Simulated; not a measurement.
# Ga2AsN: how the settings move a single-point run, part 2 of 2

How sensitive is a single-point run of Ga2AsN to its settings? A reference run comes first, then five runs with altered input. The cell is built on a prototype (ordering on wurtzite) and needn't be the phase found in nature.

Reference level DFT, PBEsol, plane waves, PAW.

### Step 5. Changing settings: mp_grid.grid [3, 3, 3]

Input file input.yaml:

```yaml
crystal:
  lattice:
    - [3.5830262609, 0.0, 0.0]
    - [-1.7915131304, 3.1029917644, 0.0]
    - [0.0, 0.0, 6.0045419992]
  atoms:
    - { symbol: "N", position: [0.6666666667, 0.3333333333, -0.0015673631] }
    - { symbol: As, position: [0.3333333333, 0.6666666667, 0.4933170938] }
    - { symbol: Ga, position: [0.6666666667, 0.3333333333, 0.6736064419] }
    - { symbol: Ga, position: [0.3333333333, 0.6666666667, 0.0846438272] }
kpoints:
  mp_grid: { grid: [3, 3, 3] }
hamiltonian:
  xc: pbesol
scf:
  occupations: { method: fermi_dirac, width: 0.02 }
  n_extra_bands: 5
output:
  forces: true
  stress: true
  eigenvalues: true
```

Run with:

```sh
$ dft run input.yaml --threads 4 --pin off --max-ram 3686MiB --backend cpu --events-out ev --progress --plain --runs-dir out
```

What it wrote:

```text
Warning: RAYON_NUM_THREADS=4 ignored (pool sized by the plan → 4); use --threads N
scf.n_extra_bands = 5 over 23 filled bands (N_el = 46.0): the run solves 28 bands
Engine: dft, aarch64-unknown-linux-gnu
Pseudopotentials: kind: paw
Pseudopotential: N, paw, valence charge 5, recommended cutoff 420 eV (normal), N.paw
Pseudopotential: As, paw, valence charge 15, recommended cutoff 420 eV (normal), As.paw
Pseudopotential: Ga, paw, valence charge 13, recommended cutoff 420 eV (normal), Ga.paw
Functional definition: PBEsol
  exchange = pbesol_x
  correlation = pbesol_c
Crystal: 4 atoms, lattice volume = 66.759 Å³
Basis set: ecut = 420 eV, 1287 PW (Γ), exchange–correlation on 48×48×90 points (8 copies of the dense FFT grid, shifted against one another)
Bands: 28, of which v1, the nominal top of the filled ones, is band 23 counted from 1 (22 counted from 0)
Symmetry: 6 space group operations
Space group: P3m1 (ITA 156), of the structure as read, at distance tolerance 4.1e-5 Å
k-points: 7 of 27 (time reversal used)
Non-local potential: N, projectors of the file, l = 0: 2, l = 1: 2, l = 2: 1
Non-local potential: As, projectors of the file, l = 0: 2, l = 1: 2, l = 2: 3, l = 3: 1
Non-local potential: Ga, projectors of the file, l = 0: 2, l = 1: 2, l = 2: 3, l = 3: 1
PAW form: soft (Blöchl's): semilocal exchange-correlation on the pseudo side does not see the compensation charge
PAW frozen core: N, regenerated for the run's functional, and the local potential with it (the file was generated under x = pbe(κ = 0.804, μ = 0.2195149727645171), c = pbe(β = 0.06672455060314922))
PAW frozen core: As, regenerated for the run's functional, and the local potential with it (the file was generated under x = pbe(κ = 0.804, μ = 0.2195149727645171), c = pbe(β = 0.06672455060314922))
PAW frozen core: Ga, regenerated for the run's functional, and the local potential with it (the file was generated under x = pbe(κ = 0.804, μ = 0.2195149727645171), c = pbe(β = 0.06672455060314922))
PAW one-centre angular grid: N, 110 points (default); XC on 64 Gauss nodes
PAW one-centre angular grid: As, 590 points (default); XC on 64 Gauss nodes
PAW one-centre angular grid: Ga, 590 points (default); XC on 64 Gauss nodes
Initial density: superposition of atomic densities (neutral atoms: chi_scale 0, normalization atom), corrected by the library's trained network
Initial wavefunctions: pseudopotential atomic-orbital guess
Functional: x = pbesol(κ = 0.804, μ = 0.12345679012345678), c = pbesol(β = 0.046)
SCF iter   1: F=—  HF=-12677.825295 eV  |F-HF|=—  |Δ(HF+E_count)|=         —  Δρ=8.06e-3  dr2=5.60e-2  ethr=1.77e-3  ⟨swp⟩=6.0  Hψ=881  notcnv=0
preconditioner: auto → LDOS  [insulator: Δε(μ)=0.106 eV  Ē_g=14.963 eV  σ=0.020 eV  W_gap=0.73  n_scr=22 (ndim 8)  ℏωp=27.3 eV  f_vac=0.032  D(μ)=2.93/eV (n_scr^D=22)  ε∞_Penn≈4.3  β→1.0]
SCF iter   2: F=—  HF=-12677.824499 eV  |F-HF|=—  |Δ(HF+E_count)|=   7.95e-4  Δρ=1.02e-2  dr2=7.41e-2  ethr=1.22e-4  ⟨swp⟩=3.0  Hψ=434  notcnv=0  defer=4
SCF iter   3: F=—  HF=-12677.806652 eV  |F-HF|=—  |Δ(HF+E_count)|=   1.78e-2  Δρ=2.20e-3  dr2=3.22e-3  ethr=1.22e-4  ⟨swp⟩=2.4  Hψ=353  notcnv=0  defer=4
SCF iter   4: F=—  HF=-12677.805947 eV  |F-HF|=—  |Δ(HF+E_count)|=   7.05e-4  Δρ=3.73e-4  dr2=1.62e-4  ethr=7.01e-6  ⟨swp⟩=2.7  Hψ=354  notcnv=0  defer=4
SCF iter   5: F=—  HF=-12677.805878 eV  |F-HF|=—  |Δ(HF+E_count)|=   6.96e-5  Δρ=1.18e-4  dr2=8.67e-6  ethr=3.52e-7  ⟨swp⟩=2.0  Hψ=318  notcnv=0  defer=4
SCF iter   6: F=—  HF=-12677.805883 eV  |F-HF|=—  |Δ(HF+E_count)|=   5.36e-6  Δρ=3.75e-5  dr2=1.06e-6  ethr=1.88e-8  ⟨swp⟩=2.0  Hψ=321  notcnv=0  defer=4
SCF iter   7: F=—  HF=-12677.805883 eV  |F-HF|=—  |Δ(HF+E_count)|=   8.66e-8  Δρ=1.98e-5  dr2=3.44e-7  ethr=2.30e-9  ⟨swp⟩=2.0  Hψ=317  notcnv=0  defer=4
SCF iter   8: F=-12677.805883 eV  HF=-12677.805883 eV  |F-HF|=4.34e-8  |Δ(HF+E_count)|=   3.86e-8  Δρ=9.41e-6  dr2=7.11e-8  ethr=2.17e-10  ⟨swp⟩=5.6  Hψ=836  notcnv=0
SCF 1 converged in 8 iterations: F = -12677.805883 eV  dr2 = 7.11e-8
SCF converged after 8 iterations
Free energy (F): -12677.805883 eV
Harris-Foulkes:  -12677.805883 eV  (|F-HF|=4.34e-8)
Internal energy: -12677.802282 eV  (E = F + TS)
E sigma→0 (E₀):  -12677.804082 eV
Entropy (-TS):   -0.003601 eV (-0.900 meV/atom)
Fermi energy:    9.937563 eV
--- Per-component energies (eV) ---
  E_band       = -315.290393
  E_kinetic    = 464.253836
  E_local      = -5855.543381  (includes V_loc(G=0)·N_el)
  E_nonlocal   = 232.499918
  E_hartree    = 2865.169131
  E_xc         = -274.781933
  E_vxc        = -271.019083  (∫ρ·V_xc dr)
  E_paw        = -5817.360051  (= ΣΔE_a)
  E_vpaw       = -615.822755  (= ΣTr[D̂ρ^β])
  E_aug_tail   = -0.000145  (compensation charges beyond the density's cutoff)
  E_ewald      = -4294.760140
  E_core_change = 2.720483  (= ΣΔE_core)
  E_smearing   = -0.003601  (= −TS)
  E_closure    = 0.000000  (closes the sum)
  Σ components = -12677.805883   (vs F -12677.805883, Δ=0.00e0)
--- Forces (eV/Å), atoms counted from 1 ---
  atom   1  N     -0.00000000     0.00000000     0.08954421
  atom   2  As    -0.00000000     0.00000000    -0.31991923
  atom   3  Ga     0.00000000     0.00000000     0.68346413
  atom   4  Ga     0.00000000    -0.00000000    -0.45291832
  max |Σ_I F_I| component: 1.71e-4 eV/Å
--- Stress (GPa, compression-positive) ---
        1.831005      -0.000000      -0.000000
       -0.000000       1.831005       0.000000
       -0.000000       0.000000       0.768080
  P = ⅓ Tr σ = 1.4767 GPa (14.767 kbar)
--- Band table (eV; the first three rows and the last of 7) ---
  k-point 0: bands = ["-25.7405", "-25.7329", "-25.7329", "-25.7066", "-25.7066", "-6.4893", "-5.6278", "-5.5935", "-5.5935", "-5.5407", "-5.5407", "-5.5058", "-5.5058", "-5.3883", "-5.3883", "-5.1748", "-2.9594", "1.8708", "7.0422", "7.0422", "8.0758", "8.2554", "10.0233", "10.0233", "12.8152", "14.6036", "14.6036", "15.1794"]
  k-point 1: bands = ["-25.7405", "-25.7329", "-25.7329", "-25.7066", "-25.7066", "-6.4691", "-5.6240", "-5.5922", "-5.5922", "-5.5491", "-5.5491", "-5.4979", "-5.4979", "-5.3895", "-5.3895", "-4.9830", "-3.4933", "3.1362", "5.7301", "7.0920", "7.0920", "9.7890", "9.9163", "9.9163", "13.2279", "13.6417", "14.8344", "14.8344"]
  k-point 2: bands = ["-25.7384", "-25.7341", "-25.7327", "-25.7067", "-25.7027", "-6.4085", "-5.7240", "-5.5845", "-5.5757", "-5.5371", "-5.4891", "-5.4889", "-5.4721", "-5.4364", "-5.3883", "-4.3023", "-1.9337", "2.4827", "3.9880", "4.8620", "6.1333", "7.1485", "8.6382", "10.8337", "12.2043", "13.4435", "14.7684", "15.4307"]
  k-point 6: bands = ["-25.7371", "-25.7340", "-25.7335", "-25.7039", "-25.7037", "-6.3833", "-5.7188", "-5.5936", "-5.5867", "-5.5299", "-5.4903", "-5.4689", "-5.4460", "-5.4260", "-5.4244", "-3.7199", "-1.0165", "2.4663", "2.5284", "4.2560", "5.4746", "6.2876", "7.1784", "12.2841", "12.5335", "12.6229", "14.5563", "15.5897"]
```

Run time: 1.4 s. Hardware: 4 threads of Arm Neoverse N1, shared host; peak memory 0.33 GiB.

Changing the k-point mesh moves the energy by +113.1 meV/atom, and the pressure goes from -0.2 to 1.5 GPa and the largest force goes from 0.18 to 0.68 eV/Å. Sampling errors of the energy have no fixed sign. Cost: 8 SCF cycles against 7, 1.4 s against 2.8 s.

### Step 6. Changed: occupations.method cold, occupations.width 0.5

Input file input.yaml:

```yaml
crystal:
  lattice:
    - [3.5830262609, 0.0, 0.0]
    - [-1.7915131304, 3.1029917644, 0.0]
    - [0.0, 0.0, 6.0045419992]
  atoms:
    - { symbol: "N", position: [0.6666666667, 0.3333333333, -0.0015673631] }
    - { symbol: As, position: [0.3333333333, 0.6666666667, 0.4933170938] }
    - { symbol: Ga, position: [0.6666666667, 0.3333333333, 0.6736064419] }
    - { symbol: Ga, position: [0.3333333333, 0.6666666667, 0.0846438272] }
kpoints:
  mp_grid: { grid: [6, 6, 4] }
hamiltonian:
  xc: pbesol
scf:
  occupations: { method: cold, width: 0.5 }
  n_extra_bands: 5
output:
  forces: true
  stress: true
  eigenvalues: true
```

Run with:

```sh
$ dft run input.yaml --threads 4 --pin off --max-ram 3686MiB --backend cpu --events-out ev --progress --plain --runs-dir out
```

What it wrote:

```text
Warning: RAYON_NUM_THREADS=4 ignored (pool sized by the plan → 4); use --threads N
scf.n_extra_bands = 5 over 23 filled bands (N_el = 46.0): the run solves 28 bands
[... 8 set-up lines as earlier in the session ...]
Crystal: 4 atoms, lattice volume = 66.759 Å³
Basis set: ecut = 420 eV, 1287 PW (Γ), exchange–correlation on 48×48×90 points (8 copies of the dense FFT grid, shifted against one another)
Bands: 28, of which v1, the nominal top of the filled ones, is band 23 counted from 1 (22 counted from 0)
[... 2 set-up lines as earlier in the session ...]
k-points: 24 of 144 (time reversal used)
[... 13 set-up lines as earlier in the session ...]
SCF iter   1: F=—  HF=-12678.271350 eV  |F-HF|=—  |Δ(HF+E_count)|=         —  Δρ=1.06e-2  dr2=9.33e-2  ethr=1.77e-3  ⟨swp⟩=5.0  Hψ=2627  notcnv=0
preconditioner: auto → LDOS  [metal: Δε(μ)=0.239 eV  Ē_g=15.065 eV  σ=0.500 eV  W_gap=0.33  n_scr=22 (ndim 8)  ℏωp=27.3 eV  f_vac=0.032  D(μ)=0.61/eV (n_scr^D=2)  β→1.0]
SCF iter   2: F=—  HF=-12678.272108 eV  |F-HF|=—  |Δ(HF+E_count)|=   7.58e-4  S|Δr|=    0.00e0  Δρ=1.10e-2  dr2=8.91e-2  ethr=2.03e-4  ⟨swp⟩=2.0  Hψ=1290  notcnv=0
SCF iter   3: F=—  HF=-12678.251356 eV  |F-HF|=—  |Δ(HF+E_count)|=   2.08e-2  S|Δr|=    0.00e0  Δρ=3.41e-4  dr2=6.63e-5  ethr=1.94e-4  ⟨swp⟩=2.0  Hψ=941  notcnv=0
SCF iter   4: F=—  HF=-12678.251373 eV  |F-HF|=—  |Δ(HF+E_count)|=   1.69e-5  S|Δr|=    0.00e0  Δρ=1.92e-4  dr2=2.75e-5  ethr=1.44e-7  ⟨swp⟩=2.1  Hψ=1239  notcnv=0
SCF iter   5: F=—  HF=-12678.251360 eV  |F-HF|=—  |Δ(HF+E_count)|=   1.38e-5  S|Δr|=    0.00e0  Δρ=3.67e-5  dr2=5.56e-7  ethr=5.98e-8  ⟨swp⟩=2.0  Hψ=1102  notcnv=0
SCF iter   6: F=-12678.251360 eV  HF=-12678.251360 eV  |F-HF|=6.87e-8  |Δ(HF+E_count)|=   3.18e-7  S|Δr|=    0.00e0  Δρ=9.26e-6  dr2=7.53e-8  ethr=2.17e-10  ⟨swp⟩=6.5  Hψ=3119  notcnv=0
SCF 1 converged in 6 iterations: F = -12678.251360 eV  dr2 = 7.53e-8
SCF converged after 6 iterations
Stability not checked: this state was not tested for a lower state beside it, because cold or Methfessel-Paxton smearing, or corrected tetrahedra, fill the levels in a way that the test cannot read (fill_not_monotonic; see scf.lower_state_search)
Free energy (F): -12678.251360 eV
Harris-Foulkes:  -12678.251360 eV  (|F-HF|=6.87e-8)
Internal energy: -12678.242396 eV  (E = F + TS)
E sigma→0 (E₀):  -12678.248372 eV
Entropy (-TS):   -0.008964 eV (-2.241 meV/atom)
Fermi energy:    9.821182 eV
--- Per-component energies (eV) ---
  E_band       = -316.784565
  E_kinetic    = 463.123930
  E_local      = -5853.914141  (includes V_loc(G=0)·N_el)
  E_nonlocal   = 232.460723
  E_hartree    = 2864.044812
  E_xc         = -274.569715
  E_vxc        = -270.737718  (∫ρ·V_xc dr)
  E_paw        = -5817.348202  (= ΣΔE_a)
  E_vpaw       = -615.805407  (= ΣTr[D̂ρ^β])
  E_aug_tail   = -0.000145  (compensation charges beyond the density's cutoff)
  E_ewald      = -4294.760140
  E_core_change = 2.720483  (= ΣΔE_core)
  E_smearing   = -0.008964  (= −TS)
  E_closure    = 0.000000  (closes the sum)
  Σ components = -12678.251360   (vs F -12678.251360, Δ=0.00e0)
--- Forces (eV/Å), atoms counted from 1 ---
  atom   1  N      0.00000000     0.00000000     0.07466086
  atom   2  As    -0.00000000     0.00000000    -0.13150104
  atom   3  Ga    -0.00000000     0.00000000     0.21609772
  atom   4  Ga     0.00000000    -0.00000000    -0.15911567
  max |Σ_I F_I| component: 1.42e-4 eV/Å
--- Stress (GPa, compression-positive) ---
       -0.460541      -0.000000      -0.000000
       -0.000000      -0.460541       0.000000
       -0.000000       0.000000       0.398513
  P = ⅓ Tr σ = -0.1742 GPa (-1.742 kbar)
--- Band table (eV; the first three rows and the last of 24) ---
  k-point 0: bands = ["-25.6629", "-25.6556", "-25.6556", "-25.6281", "-25.6281", "-6.6432", "-5.8216", "-5.8216", "-5.7841", "-5.7485", "-5.7485", "-5.3936", "-5.3936", "-5.2598", "-5.2598", "-5.1196", "-2.8979", "1.8227", "6.8181", "6.8181", "7.9179", "8.1602", "10.1392", "10.1392", "12.8935", "14.6563", "14.6563", "15.1635"]
  k-point 1: bands = ["-25.6629", "-25.6556", "-25.6556", "-25.6281", "-25.6281", "-6.6323", "-5.8215", "-5.8215", "-5.7583", "-5.7490", "-5.7490", "-5.3931", "-5.3931", "-5.2601", "-5.2601", "-5.0398", "-3.2369", "2.5838", "6.2807", "6.8460", "6.8460", "9.3381", "10.0744", "10.0744", "13.1769", "13.9915", "14.7991", "14.7991"]
  k-point 2: bands = ["-25.6629", "-25.6556", "-25.6556", "-25.6281", "-25.6281", "-6.6217", "-5.8214", "-5.8214", "-5.7496", "-5.7496", "-5.7342", "-5.3926", "-5.3926", "-5.2604", "-5.2604", "-4.9234", "-3.5770", "4.0851", "4.5409", "6.8746", "6.8746", "9.9014", "10.0090", "10.0090", "13.0251", "13.6723", "15.1002", "15.1002"]
  k-point 23: bands = ["-25.6595", "-25.6568", "-25.6562", "-25.6254", "-25.6251", "-6.5512", "-5.8590", "-5.8060", "-5.7671", "-5.7163", "-5.5400", "-5.4471", "-5.3506", "-5.2930", "-5.2903", "-3.8775", "-0.8788", "2.1120", "2.5396", "4.2964", "5.2800", "6.4524", "7.6334", "11.8551", "12.1616", "12.9779", "13.9445", "15.4992"]
```

Run time: 2.3 s. Hardware: 4 threads of Arm Neoverse N1, shared host; peak memory 0.35 GiB.

Changing the smearing moves the energy by +2.3 meV/atom (σ→0 values), and the largest force goes from 0.18 to 0.22 eV/Å. Cost: 6 SCF cycles against 7.

### Step 7. Changing settings: ecutwfc 900

Input file input.yaml:

```yaml
crystal:
  lattice:
    - [3.5830262609, 0.0, 0.0]
    - [-1.7915131304, 3.1029917644, 0.0]
    - [0.0, 0.0, 6.0045419992]
  atoms:
    - { symbol: "N", position: [0.6666666667, 0.3333333333, -0.0015673631] }
    - { symbol: As, position: [0.3333333333, 0.6666666667, 0.4933170938] }
    - { symbol: Ga, position: [0.6666666667, 0.3333333333, 0.6736064419] }
    - { symbol: Ga, position: [0.3333333333, 0.6666666667, 0.0846438272] }
kpoints:
  mp_grid: { grid: [6, 6, 4] }
hamiltonian:
  xc: pbesol
scf:
  occupations: { method: fermi_dirac, width: 0.02 }
  n_extra_bands: 5
output:
  forces: true
  stress: true
  eigenvalues: true
basis:
  ecutwfc: 900
```

Run with:

```sh
$ dft run input.yaml --threads 4 --pin off --max-ram 3686MiB --backend cpu --events-out ev --progress --plain --runs-dir out
```

What it wrote:

```text
Warning: RAYON_NUM_THREADS=4 ignored (pool sized by the plan → 4); use --threads N
scf.n_extra_bands = 5 over 23 filled bands (N_el = 46.0): the run solves 28 bands
[... 8 set-up lines as earlier in the session ...]
Crystal: 4 atoms, lattice volume = 66.759 Å³
Basis set: ecut = 900 eV, 4067 PW (Γ), exchange–correlation on 72×72×120 points (8 copies of the dense FFT grid, shifted against one another)
Bands: 28, of which v1, the nominal top of the filled ones, is band 23 counted from 1 (22 counted from 0)
[... 2 set-up lines as earlier in the session ...]
k-points: 24 of 144 (time reversal used)
[... 13 set-up lines as earlier in the session ...]
SCF iter   1: F=—  HF=-12678.287671 eV  |F-HF|=—  |Δ(HF+E_count)|=         —  Δρ=1.01e-2  dr2=8.54e-2  ethr=1.77e-3  ⟨swp⟩=6.5  Hψ=3355  notcnv=0
preconditioner: auto → LDOS  [insulator: Δε(μ)=0.239 eV  Ē_g=15.065 eV  σ=0.020 eV  W_gap=0.83  n_scr=22 (ndim 8)  ℏωp=27.3 eV  f_vac=0.033  D(μ)=0.58/eV (n_scr^D=2)  ε∞_Penn≈4.3  β→1.0]
SCF iter   2: F=—  HF=-12678.274973 eV  |F-HF|=—  |Δ(HF+E_count)|=   1.27e-2  Δρ=5.82e-3  dr2=2.28e-2  ethr=1.86e-4  ⟨swp⟩=3.0  Hψ=1501  notcnv=0  defer=19
SCF iter   3: F=—  HF=-12678.268489 eV  |F-HF|=—  |Δ(HF+E_count)|=   6.48e-3  Δρ=1.16e-3  dr2=1.79e-3  ethr=4.95e-5  ⟨swp⟩=3.6  Hψ=1318  notcnv=0  defer=19
SCF iter   4: F=—  HF=-12678.267722 eV  |F-HF|=—  |Δ(HF+E_count)|=   7.68e-4  Δρ=2.96e-4  dr2=6.43e-5  ethr=3.89e-6  ⟨swp⟩=2.9  Hψ=1234  notcnv=0  defer=19
SCF iter   5: F=—  HF=-12678.267735 eV  |F-HF|=—  |Δ(HF+E_count)|=   1.33e-5  Δρ=5.04e-5  dr2=1.01e-6  ethr=1.40e-7  ⟨swp⟩=2.0  Hψ=1052  notcnv=0  defer=19
SCF iter   6: F=—  HF=-12678.267735 eV  |F-HF|=—  |Δ(HF+E_count)|=   4.60e-7  Δρ=2.05e-5  dr2=3.35e-7  ethr=2.17e-10  ⟨swp⟩=10.5  Hψ=4031  notcnv=0
SCF iter   7: F=-12678.267735 eV  HF=-12678.267735 eV  |F-HF|=1.95e-8  |Δ(HF+E_count)|=   4.29e-8  Δρ=8.10e-6  dr2=4.23e-8  ethr=2.17e-10  ⟨swp⟩=5.0  Hψ=3664  notcnv=0
SCF 1 converged in 7 iterations: F = -12678.267735 eV  dr2 = 4.23e-8
SCF converged after 7 iterations
Free energy (F): -12678.267735 eV
Harris-Foulkes:  -12678.267735 eV  (|F-HF|=1.95e-8)
Internal energy: -12678.266793 eV  (E = F + TS)
E sigma→0 (E₀):  -12678.267264 eV
Entropy (-TS):   -0.000942 eV (-0.236 meV/atom)
Fermi energy:    9.625088 eV
--- Per-component energies (eV) ---
  E_band       = -316.846081
  E_kinetic    = 462.900433
  E_local      = -5854.419457  (includes V_loc(G=0)·N_el)
  E_nonlocal   = 233.185064
  E_hartree    = 2864.533478
  E_xc         = -274.497277
  E_vxc        = -270.646712  (∫ρ·V_xc dr)
  E_paw        = -5817.929372  (= ΣΔE_a)
  E_vpaw       = -616.936312  (= ΣTr[D̂ρ^β])
  E_aug_tail   = -0.000003  (compensation charges beyond the density's cutoff)
  E_ewald      = -4294.760140
  E_core_change = 2.720483  (= ΣΔE_core)
  E_smearing   = -0.000942  (= −TS)
  E_closure    = 0.000000  (closes the sum)
  Σ components = -12678.267735   (vs F -12678.267735, Δ=0.00e0)
--- Forces (eV/Å), atoms counted from 1 ---
  atom   1  N     -0.00000000     0.00000000     0.07538955
  atom   2  As    -0.00000000    -0.00000000    -0.10500538
  atom   3  Ga    -0.00000000     0.00000000     0.18099834
  atom   4  Ga     0.00000000    -0.00000000    -0.15145840
  max |Σ_I F_I| component: 7.59e-5 eV/Å
--- Stress (GPa, compression-positive) ---
       -0.530322      -0.000000      -0.000000
       -0.000000      -0.530322       0.000000
       -0.000000       0.000000       0.325539
  P = ⅓ Tr σ = -0.2450 GPa (-2.450 kbar)
--- Band table (eV; the first three rows and the last of 24) ---
  k-point 0: bands = ["-25.6580", "-25.6501", "-25.6501", "-25.6214", "-25.6214", "-6.6488", "-5.8379", "-5.8379", "-5.7959", "-5.7653", "-5.7653", "-5.3884", "-5.3884", "-5.2551", "-5.2551", "-5.1162", "-2.8918", "1.8216", "6.8125", "6.8125", "7.9125", "8.1590", "10.1477", "10.1477", "12.8987", "14.6587", "14.6587", "15.1630"]
  k-point 1: bands = ["-25.6580", "-25.6501", "-25.6501", "-25.6214", "-25.6214", "-6.6382", "-5.8378", "-5.8378", "-5.7691", "-5.7658", "-5.7658", "-5.3880", "-5.3880", "-5.2554", "-5.2554", "-5.0377", "-3.2304", "2.5829", "6.2788", "6.8400", "6.8400", "9.3330", "10.0830", "10.0830", "13.1811", "13.9922", "14.8018", "14.8018"]
  k-point 2: bands = ["-25.6580", "-25.6501", "-25.6501", "-25.6214", "-25.6214", "-6.6280", "-5.8377", "-5.8377", "-5.7663", "-5.7663", "-5.7440", "-5.3875", "-5.3875", "-5.2557", "-5.2557", "-4.9233", "-3.5694", "4.0852", "4.5386", "6.8684", "6.8684", "9.8949", "10.0178", "10.0178", "13.0237", "13.6791", "15.1065", "15.1065"]
  k-point 23: bands = ["-25.6546", "-25.6513", "-25.6508", "-25.6187", "-25.6184", "-6.5599", "-5.8752", "-5.8225", "-5.7838", "-5.7329", "-5.5349", "-5.4496", "-5.3457", "-5.2880", "-5.2854", "-3.8818", "-0.8713", "2.1054", "2.5460", "4.2915", "5.2870", "6.4519", "7.6342", "11.8568", "12.1595", "12.9783", "13.9372", "15.4971"]
```

It took 6.8 s on 4 threads of Arm Neoverse N1, shared host; peak memory 0.51 GiB.

Changing the cutoff moves the energy by -2.4 meV/atom. More plane waves (900 against 420 eV) lower the energy, so the reference carries about that much basis error. Cost: 6.8 s against 2.8 s.

### Step 8. Side by side

What follows sums up all 2 parts.

| run | ending | energy change | pressure (GPa) | gap (eV) | force (eV/Å) | cycles | time |
| --- | --- | --- | --- | --- | --- | --- | --- |
| reference | converged | 0 | -0.2 | 0.00 | 0.18 | 7 | 2.8 s |
| 1: occupations.width 0.5 | converged | +10.5 meV/atom (σ→0) | 0.7 | 0.00 | 0.68 | 7 | 2.6 s |
| 2: occupations.method methfessel_paxton, occupations.width 0.001 | converged | +0.1 meV/atom (σ→0) | -0.3 | 0.00 | 0.16 | 24 | 5.2 s |
| 3: mp_grid.grid [3, 3, 3] | converged | +113.1 meV/atom | 1.5 | 0.00 | 0.68 | 8 | 1.4 s |
| 4: occupations.method cold, occupations.width 0.5 | converged | +2.3 meV/atom (σ→0) | -0.2 | 0.00 | 0.22 | 6 | 2.3 s |
| 5: ecutwfc 900 | converged | -2.4 meV/atom | -0.2 | 0.00 | 0.18 | 7 | 6.8 s |

Residual by cycle in the longest SCF loop of each run; runs are numbered as in the table. The quantity is the density residual dr2, in eV.

```
cycle  reference   run 1    run 2    run 3   run 4    run 5
    1     0.0867  0.0914   0.0867    0.056  0.0933   0.0854
    3    0.00179  4.4e-4   0.0643  0.00322  6.6e-5  0.00179
    5     1.0e-6  1.6e-6   0.0475   8.7e-6  5.6e-7   1.0e-6
    7     2.1e-8  1.2e-8   0.0113   3.4e-7       -   4.2e-8
    9          -       -  0.00335        -       -        -
   11          -       -   9.8e-4        -       -        -
   14          -       -   7.8e-5        -       -        -
   16          -       -   1.2e-5        -       -        -
   18          -       -   4.8e-6        -       -        -
   20          -       -   8.4e-7        -       -        -
   22          -       -   1.7e-7        -       -        -
   24          -       -   9.0e-8        -       -        -
```

Semilocal functionals close small gaps, so the missing gap need not be the real solid's. Of the variants the dearest is «ecutwfc 900» (6.8 s), the cheapest «mp_grid.grid [3, 3, 3]» (1.4 s), on a shared host.
